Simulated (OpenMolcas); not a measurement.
# CH7BSi2 (SMILES CB1[SiH2][SiH2]1): a chain of runs

Wanted: a single-point energy (HF/ANO-RCC-MB), then a single-point energy (CASSCF(2,2)/ANO-RCC-VDZP), then an energy scan (CASPT2(2,2)/ANO-RCC-VDZP), then an energy scan (SC-NEVPT2(2,2)/ANO-RCC-VDZP), then an energy scan (MC-PDFT[tPBE](2,2)/ANO-RCC-VDZP) of CH7BSi2. 

The calculation is run with OpenMolcas 26.06.

**1. The system as given**

CH7BSi2: 11 atoms, total charge 0, spin state singlet. As SMILES, `CB1[SiH2][SiH2]1`. The coordinates come from a PBE0-D4/def2-TZVP relaxation.

Bond lengths: C1–B2 1.566 Å, B2–Si3 1.907 Å, B2–Si4 1.907 Å, C1–H5 1.092 Å, C1–H6 1.099 Å, C1–H7 1.092 Å, Si3–H8 1.482 Å, Si3–H9 1.489 Å, Si4–H10 1.489 Å, Si4–H11 1.482 Å. Some angles: C1–B2–Si3 130.2°, C1–B2–Si4 130.2°, Si3–B2–Si4 83.2°, B2–C1–H5 114.1°, B2–C1–H6 106.3°, B2–C1–H7 114.1°, B2–Si3–H8 124.3°, B2–Si3–H9 125.0°, B2–Si4–H10 124.9°, B2–Si4–H11 124.3°. A long bond or contact: Si3–Si4 2.531 Å.

**2. A single-point energy at HF/ANO-RCC-MB (DKH2) (run 1)**

input.xyz reads:

```xyz
11

C     -0.263900     1.793500     0.099500
B     -0.450600     0.243000    -0.016600
Si     0.018800    -1.148600     1.199400
Si     0.210300    -0.982900    -1.318800
H      0.165600     2.121800     1.048800
H     -1.271300     2.229100     0.051100
H      0.301000     2.238000    -0.723000
H     -0.479200    -2.541300     1.107000
H      0.876900    -0.975400     2.403900
H      1.239000    -0.662800    -2.346600
H     -0.281200    -2.371200    -1.484200
```

step1.input reads:

```
&GATEWAY
  Coord
  input.xyz
  Basis
  ANO-RCC-MB
  Group
  NoSym

&SEWARD

&SCF
  PrOrbitals
  0

&LOCALISATION
  Occupied
  Freeze
  Pipek-Mezey

&LOCALISATION
  FileOrb
  $Project.LocOrb
  Virtual
  Pipek-Mezey
```

Command:

```sh
$ export MOLCAS_MEM=1860
$ pymolcas step1.input > step1.log
```

Log:

```text
--- Start Module: gateway ---
[...]
--- Stop Module: gateway /rc=_RC_ALL_IS_WELL_ ---
[...]
      Basis functions           35
[...]
       Convergence after  10 Iterations
[...]
::    Total SCF energy                               -645.4424429119
[...]
      Total spin, S                                     0.0000000000
[...]
      Total electronic charge=   46.000000
      Total            charge=   -0.000000
[...]
      Dipole Moment (debye):
      Origin of the operator (angstrom)=   -0.0135   -0.4115   -0.0264
                   X= -9.7598E-02               Y= -3.9280E-02               Z= -1.1363E-02           Total=  1.0582E-01
      Quadrupole Moment (debye*angstrom):
[...]
--- Start Module: localisation ---
[...]
--- Stop Module: localisation /rc=_RC_ALL_IS_WELL_ ---
--- Start Module: localisation ---
[...]
--- Stop Module: localisation /rc=_RC_ALL_IS_WELL_ ---
[...]
```

Wall time 7.5 s (1 thread of AMD EPYC 7R43 (Zen 3), shared host); peak memory 0.38 GiB.

**3. The energy at CASSCF(2,2)/ANO-RCC-VDZP (DKH2, RICD fitting) (run 2)**

input.xyz is that of step 2.

step2.input reads:

```
&GATEWAY
 Coord = input.xyz
 Basis = ANO-RCC-MB
 Group = NoSym

&SEWARD

&RASSCF
 FileOrb = $CurrDir/step1.LocOrb
 Alter = 2
 1 13 23
 1 24 34
 Spin = 1
 Nactel = 2 0 0
 Inactive = 22
 Ras2 = 2
 OrbListing = Nothing
>>> COPY $Project.RunFile RUNFIL1
>>> COPY $Project.RasOrb INPORB

&GATEWAY
 Coord = input.xyz
 Basis = ANO-RCC-VDZP
 Group = NoSym
 RICD

&SEWARD
>>> COPY $Project.RunFile RUNFIL2

&EXPBAS

&RASSCF
 FileOrb = $Project.ExpOrb
 Spin = 1
 Nactel = 2 0 0
 Inactive = 22
 Ras2 = 2
 OrbListing = Nothing
 OrbAppear = Compact
```

Command:

```sh
$ export MOLCAS_MEM=1860
$ pymolcas step2.input > step2.log
```

Log:

```text
--- Start Module: gateway ---
[...]
      Basis functions           35
[...]
      Number of active orbitals                  2
[...]
      Spin quantum number                      0.0
[...]
      Active orbitals                            2
[...]
      Number of CSFs                             3
[...]
      Number of root(s) required                 1
[...]
      Convergence after  8 iterations
[...]
      printout of CI-coefficients larger than  0.05 for root  1
      energy=    -645.456713
      conf/sym  11     Coeff  Weight
             1  20   0.99551 0.99105
             3  02  -0.09461 0.00895
      Natural orbitals and occupation numbers for root  1
      sym 1:   1.982098   0.017902
      ************************************************************************************************************************
      *                                                    Final results                                                     *
[...]
::    RASSCF root number  1 Total energy:   -645.45671262
[...]
      Basis functions           99
[...]
      Convergence after 15 iterations
[...]
      Natural orbitals and occupation numbers for root  1
      sym 1:   1.982675   0.017325
      ************************************************************************************************************************
      *                                                    Final results                                                     *
[...]
::    RASSCF root number  1 Total energy:   -645.68981272
[...]
      Total electronic charge=   46.000000
      Total            charge=   -0.000000
[...]
      Dipole Moment (debye):
      Origin of the operator (angstrom)=   -0.0135   -0.4115   -0.0264
                   X= -1.4070E-03               Y=  8.2603E-02               Z= -9.3224E-03           Total=  8.3140E-02
      Quadrupole Moment (debye*angstrom):
[...]
```

Run time: 22 s. Hardware: 1 thread of AMD EPYC 7R43 (Zen 3), shared host; peak memory 0.38 GiB.

**4. An energy scan at CASPT2(2,2)/ANO-RCC-VDZP (DKH2, RICD fitting, ipea shift 0.25 Eh, pt2 variant SS) (run 3)**

step3.inp reads:

```
* CH7BSi2 CASPT2
>>> EXPORT MOLCAS_PRINT=2
>>> COPY $CurrDir/step2.RasOrb $Project.RasOrb
>>> ForEach K in (1, 2, 3, 4, 5, 6, 7, 8, 9)

&GATEWAY
 COORD
 $CurrDir/point$K.xyz
 BASIS
 ANO-RCC-VDZP
 GROUP
 NoSym
 RICD

&SEWARD

&RASSCF
 FILEORB
 $Project.RasOrb
 SPIN
 1
 NACTEL
 2 0 0
 INACTIVE
 22
 RAS2
 2
 ORBLISTING
 Nothing
 ORBAPPEAR
 Compact

&CASPT2
 IMAGINARY
 0.2
 FROZEN
 12
>>> EndDo
```

Command:

```sh
$ export MOLCAS_MEM=1860
$ pymolcas step3.inp > step3.log
```

Log:

```text
[...]
      Basis functions           99
[...]
      Number of active orbitals                  2
[...]
      Spin quantum number                      0.0
[...]
      Active orbitals                            2
[...]
      Number of CSFs                             3
[...]
      Number of root(s) required                 1
[...]
      Convergence after 11 iterations
[...]
      printout of CI-coefficients larger than  0.05 for root  1
      energy=    -645.678781
      conf/sym  11     Coeff  Weight
             1  20   0.99698 0.99397
             3  02  -0.07764 0.00603
      Natural orbitals and occupation numbers for root  1
      sym 1:   1.987945   0.012055
      ************************************************************************************************************************
      *                                                    Final results                                                     *
[...]
::    RASSCF root number  1 Total energy:   -645.67878078
[...]
::    CASPT2 Root  1     Total energy:   -646.10522301
[...]
      Convergence after 11 iterations
[...]
      Natural orbitals and occupation numbers for root  1
      sym 1:   1.982699   0.017301
      ************************************************************************************************************************
      *                                                    Final results                                                     *
[...]
      Convergence after 12 iterations
[...]
      Convergence after 10 iterations
[...]
      Convergence after 10 iterations
[...]
::    RASSCF root number  1 Total energy:   -645.54192359
[...]
::    CASPT2 Root  1     Total energy:   -645.95748534
[...]
      Convergence after 10 iterations
[...]
::    RASSCF root number  1 Total energy:   -645.53169614
[...]
      Reference weight:           0.83570
[...]
::    CASPT2 Root  1     Total energy:   -645.94510772
[...]
```

It took 2.2 min on 1 thread of AMD EPYC 7R43 (Zen 3), shared host; peak memory 0.083 GiB.

The scan, from its lowest point:

```csv
H5–C1 (Å),energy (kJ/mol)
0.983,26.9
1.092,0.0
1.202,13.4
1.366,68.2
1.584,159.1
1.857,262.0
2.185,350.4
2.622,414.8
3.277,447.3
```

**5. An energy scan at SC-NEVPT2(2,2)/ANO-RCC-VDZP (DKH2, RICD fitting, pt2 variant SC-NEVPT2) (run 4)**

step4.input reads:

```
* CH7BSi2 NEVPT2
>>> EXPORT MOLCAS_PRINT=2
>>> COPY $CurrDir/step2.RasOrb $Project.RasOrb
>>> ForEach K in (1, 2, 3, 4, 5, 6, 7, 8, 9)

&GATEWAY
  Coord = $CurrDir/point$K.xyz
  Basis = ANO-RCC-VDZP
  Group = NoSym
  RICD

&SEWARD

&RASSCF
  FileOrb = $Project.RasOrb
  Spin = 1
  Nactel = 2 0 0
  Inactive = 22
  Ras2 = 2
  OrbListing = Nothing
  OrbAppear = Compact

&CASPT2
  SC-NEVPT2
  Frozen = 12
>>> EndDo
```

Command:

```sh
$ export MOLCAS_MEM=1860
$ pymolcas step4.input > step4.log
```

Log:

```text
--- Start Module: gateway ---
[...]
      Basis functions           99
[...]
      Number of active orbitals                  2
[...]
      Spin quantum number                      0.0
[...]
      Active orbitals                            2
[...]
      Number of CSFs                             3
[...]
      Number of root(s) required                 1
[...]
      Convergence after 11 iterations
[...]
      printout of CI-coefficients larger than  0.05 for root  1
      energy=    -645.678781
      conf/sym  11     Coeff  Weight
             1  20   0.99698 0.99397
             3  02  -0.07764 0.00603
      Natural orbitals and occupation numbers for root  1
      sym 1:   1.987945   0.012055
      ************************************************************************************************************************
      *                                                    Final results                                                     *
[...]
::    RASSCF root number  1 Total energy:   -645.67878078
[...]
::    SC-NEVPT2 Root  1     Total energy:   -646.10168700
[...]
      Convergence after 11 iterations
[...]
      Natural orbitals and occupation numbers for root  1
      sym 1:   1.982699   0.017301
      ************************************************************************************************************************
      *                                                    Final results                                                     *
[...]
      Convergence after 12 iterations
[...]
      Convergence after 10 iterations
[...]
      Convergence after 10 iterations
[...]
::    RASSCF root number  1 Total energy:   -645.54192359
[...]
::    SC-NEVPT2 Root  1     Total energy:   -645.95403758
[...]
      Convergence after 10 iterations
[...]
::    RASSCF root number  1 Total energy:   -645.53169614
[...]
::    SC-NEVPT2 Root  1     Total energy:   -645.94198090
[...]
```

Run time: 2.3 min. Hardware: 1 thread of AMD EPYC 7R43 (Zen 3), shared host; peak memory 0.083 GiB.

The scan, from its lowest point:

```csv
H5–C1 (Å),energy (kJ/mol)
0.983,27.8
1.092,0.0
1.202,12.5
1.366,66.4
1.584,157.0
1.857,260.6
2.185,350.4
2.622,415.5
3.277,447.1
```

**6. An energy scan at MC-PDFT[tPBE](2,2)/ANO-RCC-VDZP (DKH2, RICD fitting) (run 5)**

step5.input reads:

```
>>> COPY $CurrDir/step2.RasOrb $Project.RasOrb
>>> ForEach K in (1, 2, 3, 4, 5, 6, 7, 8, 9)

&GATEWAY
  Coord=$CurrDir/point$K.xyz
  Basis=ANO-RCC-VDZP
  Group=NoSym
  RICD

&SEWARD

&RASSCF
  FileOrb=$Project.RasOrb
  Spin=1
  Nactel=2 0 0
  Inactive=22
  Ras2=2
  OrbListing=Nothing
  OrbAppear=Compact

&MCPDFT
  KSDFT=T:PBE
>>> EndDo
```

Command:

```sh
$ export MOLCAS_MEM=1860
$ pymolcas step5.input > step5.log
```

Log:

```text
--- Start Module: gateway ---
[...]
      Basis functions           99
[...]
      Number of active orbitals                  2
[...]
      Spin quantum number                      0.0
[...]
      Active orbitals                            2
[...]
      Number of CSFs                             3
[...]
      Number of root(s) required                 1
[...]
      Convergence after 11 iterations
[...]
      printout of CI-coefficients larger than  0.05 for root  1
      energy=    -645.678781
      conf/sym  11     Coeff  Weight
             1  20   0.99698 0.99397
             3  02  -0.07764 0.00603
      Natural orbitals and occupation numbers for root  1
      sym 1:   1.987945   0.012055
      ************************************************************************************************************************
      *                                                    Final results                                                     *
[...]
::    RASSCF root number  1 Total energy:   -645.67878078
[...]
::    MCPDFT root number  1 Total energy:   -646.91102574
[...]
      Convergence after 11 iterations
[...]
      Natural orbitals and occupation numbers for root  1
      sym 1:   1.982699   0.017301
      ************************************************************************************************************************
      *                                                    Final results                                                     *
[...]
      Convergence after 12 iterations
[...]
      Convergence after 10 iterations
[...]
      Convergence after 10 iterations
[...]
::    RASSCF root number  1 Total energy:   -645.54192359
[...]
::    MCPDFT root number  1 Total energy:   -646.75407813
[...]
      Convergence after 10 iterations
[...]
::    RASSCF root number  1 Total energy:   -645.53169614
[...]
::    MCPDFT root number  1 Total energy:   -646.74082369
[...]
```

Wall time 3.4 min (1 thread of AMD EPYC 7R43 (Zen 3), shared host); peak memory 0.083 GiB.

The scan, from its lowest point:

```csv
H5–C1 (Å),energy (kJ/mol)
0.983,26.7
1.092,0.0
1.202,13.3
1.366,68.2
1.584,160.7
1.857,268.3
2.185,365.1
2.622,438.7
3.277,473.5
```

**7. Results**

```
                                                         quantity          value
                               run 1, HF/ANO-RCC-MB: total energy  -645.44244 Eh
                              run 1, HF/ANO-RCC-MB: dipole moment         0.11 D
                                run 1, HF/ANO-RCC-MB: HOMO energy       -9.17 eV
                                run 1, HF/ANO-RCC-MB: LUMO energy        1.55 eV
                              run 1, HF/ANO-RCC-MB: HOMO–LUMO gap       10.72 eV
                    run 2, CASSCF(2,2)/ANO-RCC-VDZP: total energy  -645.68981 Eh
  run 2, CASSCF(2,2)/ANO-RCC-VDZP: dipole moment (CASSCF density)         0.08 D
       run 3, CASPT2(2,2)/ANO-RCC-VDZP: lowest energy of the scan  -646.11546 Eh
    run 4, SC-NEVPT2(2,2)/ANO-RCC-VDZP: lowest energy of the scan  -646.11228 Eh
run 5, MC-PDFT[tPBE](2,2)/ANO-RCC-VDZP: lowest energy of the scan  -646.92119 Eh
```
